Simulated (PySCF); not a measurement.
# H7NO3SiSn: NMR shieldings

What do calculations give for the NMR shieldings of H7NO3SiSn?

Programs: PySCF 2.14.0, with routines of our own; each step states its level. All values are computed. Atoms count from 0.

## 1. The system as given

13 atoms, charge 0, multiplicity 1; geometry from: GFN2-xTB.

## 2. Geometry optimisation at PBE0-D3(BJ)/def2-SVP

Job settings and geometry (Å):

```
{"job": {"xc": "PBE0", "basis": "def2-SVP", "d3": "d3bj", "grid": 1, "maxiter": 30, "shake": 0.03, "kind": "geom"}, "charge": 0, "multiplicity": 1}
Sn     0.707720     0.290610    -0.670790
O      2.007370    -0.856390    -0.113950
O      1.066550     2.076880    -0.027080
O      0.851830     0.494710    -2.601790
N     -1.161790    -0.224150    -0.132600
Si    -1.557690    -0.719480     1.501490
H      2.487740    -1.310990    -0.824000
H      1.668460     2.076440     0.803390
H      0.687040     1.398060    -2.871980
H     -1.612810    -0.748430    -0.798290
H     -3.003930    -1.026920     1.445580
H     -1.214270     0.394510     2.403230
H     -0.895590    -1.896970     1.908990
```

Started as:

```console
$ OMP_NUM_THREADS=1 python heavy_run.py task.json out
```

One launch serves the whole session: the jobs run in the order shown.

What it wrote:

```text
step   0  E = -787.72535961  max force = 0.069174
step   1  E = -787.74713823  max force = 0.015469
step   2  E = -787.74980039  max force = 0.006234
step   3  E = -787.75053715  max force = 0.004772
step   4  E = -787.75090793  max force = 0.003690
step   5  E = -787.75168477  max force = 0.002353
step   6  E = -787.75188850  max force = 0.001620
step   7  E = -787.75229379  max force = 0.001352
step   8  E = -787.75239251  max force = 0.001114
step   9  E = -787.75248335  max force = 0.000711
step  10  E = -787.75250940  max force = 0.000653
step  11  E = -787.75253685  max force = 0.000431
step  12  E = -787.75257178  max force = 0.000972
step  13  E = -787.75262362  max force = 0.001405
step  14  E = -787.75266335  max force = 0.001150
step  15  E = -787.75268877  max force = 0.000511
step  16  E = -787.75272094  max force = 0.000773
step  17  E = -787.75273719  max force = 0.000943
step  18  E = -787.75276009  max force = 0.000941
step  19  E = -787.75277027  max force = 0.000606
step  20  E = -787.75278893  max force = 0.000660
step  21  E = -787.75281786  max force = 0.000733
step  22  E = -787.75283218  max force = 0.001075
step  23  E = -787.75001473  max force = 0.007446
step  24  E = -787.75260932  max force = 0.003121
step  25  E = -787.75282941  max force = 0.001784
step  26  E = -787.75288162  max force = 0.001861
step  27  E = -787.75304587  max force = 0.002070
step  28  E = -787.75321352  max force = 0.003008
step  29  E = -787.75324659  max force = 0.001378
step  30  E = -787.75338171  max force = 0.001056
optimisation not converged
```

Wall time 5 min (1 thread of Arm Neoverse V1, shared host); peak memory 0.56 GiB.

Relaxation path: (the energy doesn't fall at every step)

| step | energy from step 0 (eV) | largest force component (eV/Å) |
| --- | --- | --- |
| 0 | 0.0000 | 3.5571 |
| 1 | -0.5926 | 0.7954 |
| 2 | -0.6651 | 0.3206 |
| 3 | -0.6851 | 0.2454 |
| 4 | -0.6952 | 0.1897 |
| 5 | -0.7163 | 0.1210 |
| 6 | -0.7219 | 0.0833 |
| 7 | -0.7329 | 0.0695 |
| 8 | -0.7356 | 0.0573 |
| 9 | -0.7381 | 0.0366 |
| 10 | -0.7388 | 0.0336 |
| 11 | -0.7395 | 0.0222 |
| 12 | -0.7405 | 0.0500 |
| 13 | -0.7419 | 0.0722 |
| 14 | -0.7430 | 0.0591 |
| 15 | -0.7437 | 0.0263 |
| 16 | -0.7445 | 0.0397 |
| 17 | -0.7450 | 0.0485 |
| 18 | -0.7456 | 0.0484 |
| 19 | -0.7459 | 0.0312 |
| 20 | -0.7464 | 0.0339 |
| 21 | -0.7472 | 0.0377 |
| 22 | -0.7476 | 0.0553 |
| 23 | -0.6709 | 0.3829 |
| 24 | -0.7415 | 0.1605 |
| 25 | -0.7475 | 0.0917 |
| 26 | -0.7489 | 0.0957 |
| 27 | -0.7534 | 0.1064 |
| 28 | -0.7579 | 0.1547 |
| 29 | -0.7588 | 0.0709 |
| 30 | -0.7625 | 0.0543 |

Distances of close pairs at the start and the end, largest changes first:

| bond | before (Å) | after (Å) | change (Å) |
| --- | --- | --- | --- |
| Sn0–O1 | 1.821 | 1.973 | +0.153 |
| Si5–H12 | 1.411 | 1.496 | +0.085 |
| O2–H7 | 1.026 | 0.966 | -0.060 |
| N4–H9 | 0.960 | 1.017 | +0.057 |
| Sn0–O2 | 1.932 | 1.967 | +0.035 |
| Sn0–O3 | 1.947 | 1.971 | +0.024 |
| Si5–H11 | 1.474 | 1.494 | +0.021 |
| Si5–H10 | 1.480 | 1.496 | +0.017 |

The final coordinates are the input of the step that follows.

The optimisation stopped before it met its thresholds, so this geometry is not quite a stationary point, and what follows inherits that.

| at the end point | value |
| --- | --- |
| point group (found at 0.08 Å tolerance) | C1 |
| rotational constants (GHz, main isotopes) | 2.631, 1.057, 1.014 |
| dipole moment (D) | 0.72 |

## 3. NMR shieldings: PBE0/pcSseg-1 Sn:us-x2c-TZVPall-2c Si:us-pcSseg-1, spin–orbit

Job settings and geometry (Å):

```
{"job": {"kind": "hnmr", "xc": "PBE0", "basis": {"default": "pcSseg-1", "Sn": "us-x2c-TZVPall-2c", "Si": "us-pcSseg-1"}, "rel": "so"}, "charge": 0, "multiplicity": 1}
Sn     0.736968     0.142418    -0.768708
O      2.122208    -1.128420    -0.168912
O      1.430448     1.856687    -0.096973
O      0.532344     0.213633    -2.728202
N     -1.095474    -0.339380    -0.112388
Si    -1.659714    -0.260183     1.528076
H      1.777983    -2.027122    -0.103434
H      2.278990     1.721169     0.344337
H      1.078255     0.919960    -3.095820
H     -1.770799    -0.414082    -0.869266
H     -2.535398     0.920777     1.806706
H     -0.441112    -0.165741     2.387727
H     -2.424068    -1.491836     1.899060
```

Level: PBE0/pcSseg-1 Sn:us-x2c-TZVPall-2c Si:us-pcSseg-1 GIAO NMR shielding, X2C with spin-orbit coupling, screened-nuclear two-electron part, Gaussian nuclei, gas phase.

What it wrote:

```text
spin-free SCF
coarse grid: 52408 points
cycle   1  E = -6750.4649061165  dE =  2.001e-01  |g| = 1.275e+00  |ddm| = 1.694e+02
cycle   2  E = -6749.9648916712  dE =  5.000e-01  |g| = 2.066e+00  |ddm| = 2.096e+00
cycle   3  E = -6750.7525258864  dE = -7.876e-01  |g| = 1.560e-01  |ddm| = 1.438e+00
cycle   4  E = -6750.7549005175  dE = -2.375e-03  |g| = 1.005e-01  |ddm| = 1.843e-01
cycle   5  E = -6750.7568934030  dE = -1.993e-03  |g| = 2.410e-02  |ddm| = 8.013e-02
cycle   6  E = -6750.7569890628  dE = -9.566e-05  |g| = 4.808e-03  |ddm| = 2.082e-02
cycle   7  E = -6750.7569918118  dE = -2.749e-06  |g| = 1.465e-03  |ddm| = 3.362e-03
final grid: 108192 points
cycle   8  E = -6750.7554109170  dE =  6.620e-08  |g| = 2.831e-03  |ddm| = 2.546e-03
cycle   9  E = -6750.7554079239  dE =  2.993e-06  |g| = 4.814e-03  |ddm| = 4.481e-03
cycle  10  E = -6750.7554121305  dE = -4.207e-06  |g| = 2.658e-04  |ddm| = 3.040e-03
cycle  11  E = -6750.7554121391  dE = -8.606e-09  |g| = 1.572e-04  |ddm| = 2.807e-04
cycle  12  E = -6750.7554121428  dE = -3.663e-09  |g| = 3.261e-05  |ddm| = 1.227e-04
converged SCF energy = -6750.7554121428
two-component SCF
cycle   1  E = -6750.1072865360  dE = -6.750e+03  |FDS-SDF| = 4.462e+01
cycle   2  E = -6751.5823000486  dE = -1.475e+00  |FDS-SDF| = 3.221e-01
cycle   3  E = -6751.5827142958  dE = -4.142e-04  |FDS-SDF| = 8.538e-03
cycle   4  E = -6751.5827177739  dE = -3.478e-06  |FDS-SDF| = 3.950e-03
cycle   5  E = -6751.5827184194  dE = -6.455e-07  |FDS-SDF| = 1.303e-03
cycle   6  E = -6751.5827186159  dE = -1.964e-07  |FDS-SDF| = 4.453e-04
cycle   7  E = -6751.5827186564  dE = -4.051e-08  |FDS-SDF| = 1.186e-04
cycle   8  E = -6751.5827186603  dE = -3.974e-09  |FDS-SDF| = 3.425e-05
converged, E = -6751.5827186603

Field gradients (au) and densities at the nuclei (bohr^-3)
atom        Vxx        Vyy        Vzz        centre      nuclear mean
  0 Sn     0.0949     0.6584    -0.7532     174458.268     173247.853
  1 O      0.0154     1.4001    -1.4155        282.346        282.346
  2 O      0.0137     1.3906    -1.4043        282.350        282.349
  3 O      0.0603     1.3892    -1.4494        282.350        282.349
  4 N      0.3465     0.5226    -0.8691        185.697        185.696
  5 Si    -0.1363    -0.1515     0.2877       1756.768       1756.736
  6 H     -0.2202    -0.2571     0.4773          0.357          0.357
  7 H     -0.2178    -0.2527     0.4705          0.355          0.355
  8 H     -0.2178    -0.2557     0.4735          0.356          0.356
  9 H     -0.1715    -0.2318     0.4032          0.360          0.360
 10 H     -0.0655    -0.0697     0.1352          0.359          0.359
 11 H     -0.0631    -0.0729     0.1360          0.359          0.359
 12 H     -0.0657    -0.0699     0.1356          0.359          0.359
without picture change
  0 Sn                          -0.8434                    356097.724

Core orbital energies (eV)
atom   shell        mean    spread
  0 Sn 1s       -29054.827   0.000
  0 Sn 2s        -4410.061   0.000
  0 Sn 3s         -861.740   0.000
  0 Sn 4s         -141.300   0.000
  0 Sn 2p1/2     -4116.207   0.000
  0 Sn 2p3/2     -3886.032   0.006
  0 Sn 3p1/2      -742.185   0.000
  0 Sn 3p3/2      -699.702   0.020
  0 Sn 4p1/2      -101.077   0.000
  0 Sn 4p3/2       -93.422   0.024
  0 Sn 3d3/2      -488.889   0.019
  0 Sn 3d5/2      -480.284   0.025
  0 Sn 4d3/2       -30.123   0.015
  0 Sn 4d5/2       -29.071   0.128
  5 Si 1s        -1807.171   0.000
  5 Si 2s         -146.051   0.000
  5 Si 3s          -17.194   0.000
  5 Si 2p1/2      -100.462   0.000
  5 Si 2p3/2       -99.822   0.027

Shielding tensors (ppm)
atom      isotropic    diamagn.    paramagn.     s11        s22        s33       span
  0 Sn     3588.71     4741.67    -1152.96    3538.91    3571.38    3655.85     116.94
  1 O       294.10      390.36      -96.26     269.10     280.29     332.91      63.81
  2 O       303.32      388.48      -85.17     276.82     297.03     336.09      59.28
  3 O       298.24      386.60      -88.36     277.19     282.55     334.99      57.80
  4 N       251.91      324.22      -72.31     221.56     242.91     291.28      69.72
  5 Si      416.23      868.90     -452.67     370.20     392.64     485.84     115.64
  6 H        30.28       32.33       -2.05      20.85      24.76      45.23      24.38
  7 H        30.12       31.19       -1.07      20.24      25.23      44.89      24.65
  8 H        30.28       29.65        0.63      20.48      24.86      45.51      25.03
  9 H        31.20       31.62       -0.42      20.52      28.88      44.20      23.68
 10 H        26.24       28.12       -1.88      22.07      24.14      32.50      10.43
 11 H        26.49       29.95       -3.46      22.28      25.83      31.35       9.07
 12 H        26.32       27.94       -1.61      22.20      24.18      32.59      10.40
```

Wall time 3.4 min (1 thread of Arm Neoverse V1, shared host); peak memory 1.5 GiB.

From this job:

| quantity | value |
| --- | --- |
| energy from spin-orbit coupling | -0.8273 Eh |

## 4. NMR shieldings: PBE0/pcSseg-1 Sn:us-x2c-TZVPall-2c Si:us-pcSseg-1, spin-free

Settings changed since step 3:

```diff
@@ -1,2 +1,2 @@
-{"job": {"kind": "hnmr", "xc": "PBE0", "basis": {"default": "pcSseg-1", "Sn": "us-x2c-TZVPall-2c", "Si": "us-pcSseg-1"}, "rel": "so"}, "charge": 0, "multiplicity": 1}
+{"job": {"kind": "hnmr", "xc": "PBE0", "basis": {"default": "pcSseg-1", "Sn": "us-x2c-TZVPall-2c", "Si": "us-pcSseg-1"}, "rel": "sf"}, "charge": 0, "multiplicity": 1}
 Sn     0.736968     0.142418    -0.768708
```

Method: PBE0/pcSseg-1 Sn:us-x2c-TZVPall-2c Si:us-pcSseg-1 GIAO NMR shielding, spin-free X2C, Gaussian nuclei, gas phase.

What it wrote:

```text
spin-free SCF
coarse grid: 52408 points
cycle   1  E = -6750.4649061165  dE =  2.001e-01  |g| = 1.275e+00  |ddm| = 1.694e+02
cycle   2  E = -6749.9648916712  dE =  5.000e-01  |g| = 2.066e+00  |ddm| = 2.096e+00
cycle   3  E = -6750.7525258864  dE = -7.876e-01  |g| = 1.560e-01  |ddm| = 1.438e+00
cycle   4  E = -6750.7549005175  dE = -2.375e-03  |g| = 1.005e-01  |ddm| = 1.843e-01
cycle   5  E = -6750.7568934030  dE = -1.993e-03  |g| = 2.410e-02  |ddm| = 8.013e-02
cycle   6  E = -6750.7569890628  dE = -9.566e-05  |g| = 4.808e-03  |ddm| = 2.082e-02
cycle   7  E = -6750.7569918118  dE = -2.749e-06  |g| = 1.465e-03  |ddm| = 3.362e-03
final grid: 108192 points
cycle   8  E = -6750.7554109170  dE =  6.620e-08  |g| = 2.831e-03  |ddm| = 2.546e-03
cycle   9  E = -6750.7554079239  dE =  2.993e-06  |g| = 4.814e-03  |ddm| = 4.481e-03
cycle  10  E = -6750.7554121305  dE = -4.207e-06  |g| = 2.658e-04  |ddm| = 3.040e-03
cycle  11  E = -6750.7554121391  dE = -8.606e-09  |g| = 1.572e-04  |ddm| = 2.807e-04
cycle  12  E = -6750.7554121428  dE = -3.663e-09  |g| = 3.261e-05  |ddm| = 1.227e-04
converged SCF energy = -6750.7554121428
check of the scalar solution
cycle   1  E = -6750.7554121429  dE = -6.751e+03  |FDS-SDF| = 4.051e+00
cycle   2  E = -6750.7562609139  dE = -8.488e-04  |FDS-SDF| = 2.348e-03
cycle   3  E = -6750.7562609138  dE =  1.110e-10  |FDS-SDF| = 1.003e-04
cycle   4  E = -6750.7562609124  dE =  1.442e-09  |FDS-SDF| = 1.198e-04
cycle   5  E = -6750.7562609152  dE = -2.793e-09  |FDS-SDF| = 1.944e-05
converged, E = -6750.7562609152

Field gradients (au) and densities at the nuclei (bohr^-3)
atom        Vxx        Vyy        Vzz        centre      nuclear mean
  0 Sn     0.0945     0.6574    -0.7519     174357.775     173147.360
  1 O      0.0145     1.3999    -1.4144        282.346        282.345
  2 O      0.0128     1.3904    -1.4032        282.349        282.349
  3 O      0.0594     1.3890    -1.4484        282.349        282.349
  4 N      0.3463     0.5222    -0.8685        185.697        185.696
  5 Si    -0.1362    -0.1515     0.2876       1756.771       1756.740
  6 H     -0.2202    -0.2571     0.4773          0.357          0.357
  7 H     -0.2178    -0.2527     0.4705          0.355          0.355
  8 H     -0.2179    -0.2557     0.4735          0.356          0.356
  9 H     -0.1715    -0.2318     0.4033          0.360          0.360
 10 H     -0.0655    -0.0697     0.1352          0.359          0.359
 11 H     -0.0631    -0.0729     0.1360          0.359          0.359
 12 H     -0.0657    -0.0699     0.1356          0.359          0.359
without picture change
  0 Sn                          -0.8425                    356110.121

Core orbital energies (eV)
atom   shell        mean    spread
  0 Sn 1s       -29056.348   0.000
  0 Sn 2s        -4410.361   0.000
  0 Sn 3s         -861.809   0.000
  0 Sn 4s         -141.313   0.000
  0 Sn 2p        -3960.015   0.011
  0 Sn 3p         -713.385   0.034
  0 Sn 4p          -95.883   0.042
  0 Sn 3d         -483.751   0.028
  0 Sn 4d          -29.494   0.214
  5 Si 1s        -1807.170   0.000
  5 Si 2s         -146.050   0.000
  5 Si 3s          -17.194   0.000
  5 Si 2p         -100.035   0.046

Shielding tensors (ppm)
atom      isotropic    diamagn.    paramagn.     s11        s22        s33       span
  0 Sn     2725.00     5138.87    -2413.87    2682.08    2710.97    2781.93      99.85
  1 O       291.26      390.04      -98.78     266.43     278.28     329.08      62.65
  2 O       300.53      388.19      -87.66     275.93     292.75     332.92      56.99
  3 O       295.57      386.30      -90.73     275.86     279.16     331.70      55.84
  4 N       254.44      323.98      -69.53     226.27     247.32     289.75      63.48
  5 Si      401.80      879.60     -477.80     354.96     378.45     471.99     117.04
  6 H        30.28       32.34       -2.06      20.85      24.71      45.28      24.43
  7 H        30.11       31.20       -1.09      20.28      25.16      44.89      24.61
  8 H        30.28       29.66        0.62      20.50      24.81      45.54      25.04
  9 H        31.24       31.62       -0.39      20.71      28.77      44.23      23.52
 10 H        26.28       28.13       -1.85      22.21      24.14      32.50      10.29
 11 H        26.48       29.95       -3.47      22.23      25.86      31.36       9.13
 12 H        26.37       27.95       -1.58      22.35      24.18      32.60      10.25
```

It took 72 s on 1 thread of Arm Neoverse V1, shared host; peak memory 1.2 GiB.

## 5. Shieldings side by side

| run | Sn0 | Si5 | O1 | O2 | O3 | N4 | H12 | time |
| --- | --- | --- | --- | --- | --- | --- | --- | --- |
| step 3, PBE0/pcSseg-1 Sn:us-x2c-TZVPall-2c Si:us-pcSseg-1, spin–orbit | 3588.7 | 416.2 | 294.1 | 303.3 | 298.2 | 251.9 | 26.3 | 3.4 min |
| step 4, PBE0/pcSseg-1 Sn:us-x2c-TZVPall-2c Si:us-pcSseg-1, spin-free | 2725.0 | 401.8 | 291.3 | 300.5 | 295.6 | 254.4 | 26.4 | 72 s |

## 6. What came out

| quantity | value |
| --- | --- |
| point group | C1 |
| rotational constants (main isotopes) | 2.63, 1.06, 1.01 GHz |
| energy from spin-orbit coupling (step 3, PBE0/pcSseg-1 Sn:us-x2c-TZVPall-2c Si:us-pcSseg-1, spin–orbit) | -0.8273 Eh |
| shieldings (step 3, PBE0/pcSseg-1 Sn:us-x2c-TZVPall-2c Si:us-pcSseg-1, spin–orbit) | Sn0 3588.7, O1 294.1, O2 303.3, O3 298.2, N4 251.9, Si5 416.2 ppm |
| shieldings (step 4, PBE0/pcSseg-1 Sn:us-x2c-TZVPall-2c Si:us-pcSseg-1, spin-free) | Sn0 2725.0, O1 291.3, O2 300.5, O3 295.6, N4 254.4, Si5 401.8 ppm |

The start was shaken at random, so part of the energy gained undoes that. Relaxing lowered the energy by 0.763 eV in 30 steps; the close pair that moved most is Sn0–O1, from 1.821 to 1.973 Å. No frequency check was run at this level, so the end point may be a saddle. A contracted two-component basis is stiff near heavy nuclei, so the absolute shieldings of the heavy atoms from it are rough. Sn0 moves most between the runs, by 864 ppm; the labels say what changes from run to run.
